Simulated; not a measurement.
# ZnGeO3: a trial structure relaxed, part 2 of 2

The task: take a trial cell of ZnGeO3 to zero force and stress.

DFT PBE, scalar-relativistic, plane waves, PAW. The steps go on from the part before.

**4. Final relaxation**

The end of the coarse run is made exact in the group found at a tolerance of 0.06 Å and reduced to its primitive cell.

File input.yaml:

```yaml
crystal:
  lattice:
    - [4.243969215, 0.0, 0.0]
    - [-2.1219846075, 3.675385153, 0.0]
    - [0.0, 0.0, 5.1730138482]
  atoms:
    - { symbol: Zn, position: [0.0, 0.0, 0.5] }
    - { symbol: Ge, position: [0.0, 0.0, 0.0] }
    - { symbol: O, position: [0.5, 0.0, 0.0] }
    - { symbol: O, position: [0.0, 0.5, 0.0] }
    - { symbol: O, position: [0.5, 0.5, 0.0] }
basis:
  ecutwfc: 420
kpoints:
  mp_grid: { grid: [12, 12, 8] }
hamiltonian:
  xc: pbe
scf:
  occupations: { method: gaussian, width: 0.1 }
output:
  forces: true
  stress: true
  eigenvalues: true
relax:
  adjacent_minimum: "off"
  f_tol: 0.01
  max_steps: 80
  cell: { stress_tol: 0.05 }
```

On the command line:

```bash
$ dft run input.yaml --threads 1 --pin off --max-ram 2560MiB --backend cpu --events-out ev --progress --plain --runs-dir out
```

Standard output, cut to the lines that bear on the results:

```text
Warning: RAYON_NUM_THREADS=1 ignored (pool sized by the plan → 1); use --threads N
[...]
Pseudopotentials: kind: paw
Pseudopotential: Zn, paw, valence charge 12, recommended cutoff 420 eV (normal), Zn.paw
Pseudopotential: Ge, paw, valence charge 14, recommended cutoff 420 eV (normal), Ge.paw
Pseudopotential: O, paw, valence charge 6, recommended cutoff 420 eV (normal), O.paw
Functional definition: PBE
[...]
Crystal: 5 atoms, lattice volume = 80.690 Å³
[...]
  F+E_penalty+E_count = -9306.45689621 eV   max|allowed force component| = 3.910e-29 eV/Å   (the final SCF, on the basis selected at the relaxed cell)
  cell:  # Å, volume = 80.6898 Å³
    - [4.243969214960104, 0.0, 0.0]
    - [-2.121984607480052, 3.675385153034551, 0.0]
    - [0.0, 0.0, 5.1730138482]
  atoms:
    - { symbol: Zn, position: [0.0, 0.0, 0.5] }
    - { symbol: Ge, position: [0.0, 0.0, 0.0] }
    - { symbol: O, position: [0.5, 0.0, 0.0] }
    - { symbol: O, position: [0.0, 0.5, 0.0] }
    - { symbol: O, position: [0.5, 0.5, 0.0] }
```

Wall time 22 s (1 thread of Arm Neoverse V2, shared host); peak memory 0.47 GiB.

Step by step:

```
step  E - E(step 1) (eV/cell)  largest force component (eV/Å)  pressure (GPa)  volume (Å³)
   1                   0.0000                          0.0000           -0.03        80.69
   2                   0.0000                          0.0000           -0.03        80.69
```

Step 1 is the start. Step 2 repeats the geometry before it on a plane-wave basis chosen anew for that cell, so its energy need not be comparable with the rows above.

|  | before | after | change |
| --- | --- | --- | --- |
| a (Å) | 4.244 | 4.244 | 0.0 % |
| b (Å) | 4.244 | 4.244 | 0.0 % |
| c (Å) | 5.173 | 5.173 | 0.0 % |
| volume (Å³/atom) | 16.14 | 16.14 | 0.0 % |
| shortest distance (Å) | 2.122 | 2.122 | 0.0 % |
| space group (0.01 Å) | P6/mmm | P6/mmm | same |

The run keeps the 24 symmetry operations of the start, so it could not have lowered the symmetry.

**5. Changed: ecutrho_ratio 8**

input.yaml, as its differences from that of step 4:

```diff
@@ -13,2 +13,3 @@
   ecutwfc: 420
+  ecutrho_ratio: 8
 kpoints:
@@ -21,8 +22,3 @@
   forces: true
+  eigenvalues: true
   stress: true
-  eigenvalues: true
-relax:
-  adjacent_minimum: "off"
-  f_tol: 0.01
-  max_steps: 80
-  cell: { stress_tol: 0.05 }
```

On the command line:

```bash
$ dft run input.yaml --threads 1 --pin off --max-ram 2560MiB --backend cpu --events-out ev --progress --plain --runs-dir out
```

Standard output, cut to the lines that bear on the results:

```text
Warning: RAYON_NUM_THREADS=1 ignored (pool sized by the plan → 1); use --threads N
[...]
Pseudopotentials: kind: paw
Pseudopotential: Zn, paw, valence charge 12, recommended cutoff 420 eV (normal), Zn.paw
Pseudopotential: Ge, paw, valence charge 14, recommended cutoff 420 eV (normal), Ge.paw
Pseudopotential: O, paw, valence charge 6, recommended cutoff 420 eV (normal), O.paw
Functional definition: PBE
[...]
Crystal: 5 atoms, lattice volume = 80.690 Å³
[...]
  atom   2  Ge    -0.00000000     0.00000000     0.00000000
  atom   3  O      0.00000000    -0.00000000     0.00000000
  atom   4  O      0.00000000    -0.00000000     0.00000000
  atom   5  O      0.00000000    -0.00000000     0.00000000
[...]
--- Stress (GPa, compression-positive) ---
       -0.026536       0.000000       0.000000
        0.000000      -0.026536       0.000000
        0.000000       0.000000      -0.049384
  P = ⅓ Tr σ = -0.0342 GPa (-0.342 kbar)
--- Band table (eV; the first three rows and the last of 95) ---
[... band rows left out ...]
[...]
```

Wall time 10 s (1 thread of Arm Neoverse V2, shared host); peak memory 0.52 GiB.

```
    run     ending  energy change  pressure (GPa)  gap (eV)  force (eV/Å)  cycles  time
 step 4  converged              0             0.0      0.00          0.00       -  22 s
variant  converged   0.0 meV/atom             0.0      0.00          0.00       8  10 s
```

Changing the numerical grids leaves the energy as it was (0.0 meV/atom).

**6. Summary of results**

The summary covers parts 1 to 2. Changes of volume or cell count from the first structure of part 1.

| quantity | value |
| --- | --- |
| symmetry at the end (tolerance 0.05 Å) | space group P6/mmm (No. 191) |
| conventional cell | a = 4.244 Å, b = 4.244 Å, c = 5.173 Å, α = 90.00°, β = 90.00°, γ = 120.00° |
| volume | 16.14 Å³/atom |
| energy over the elements (uncorrected; H, N, O, F and Cl as molecules) | +0.49 eV/atom |
| gap on the mesh | none (metal) |

What this shows: The space group P6/mmm (No. 191) is kept, and the volume per atom grows by 14.5 % from the first guess. The formation energy is positive, so the separate elements lie lower. No finished test with a distortion of lower symmetry is shown, so the end may be a saddle point.
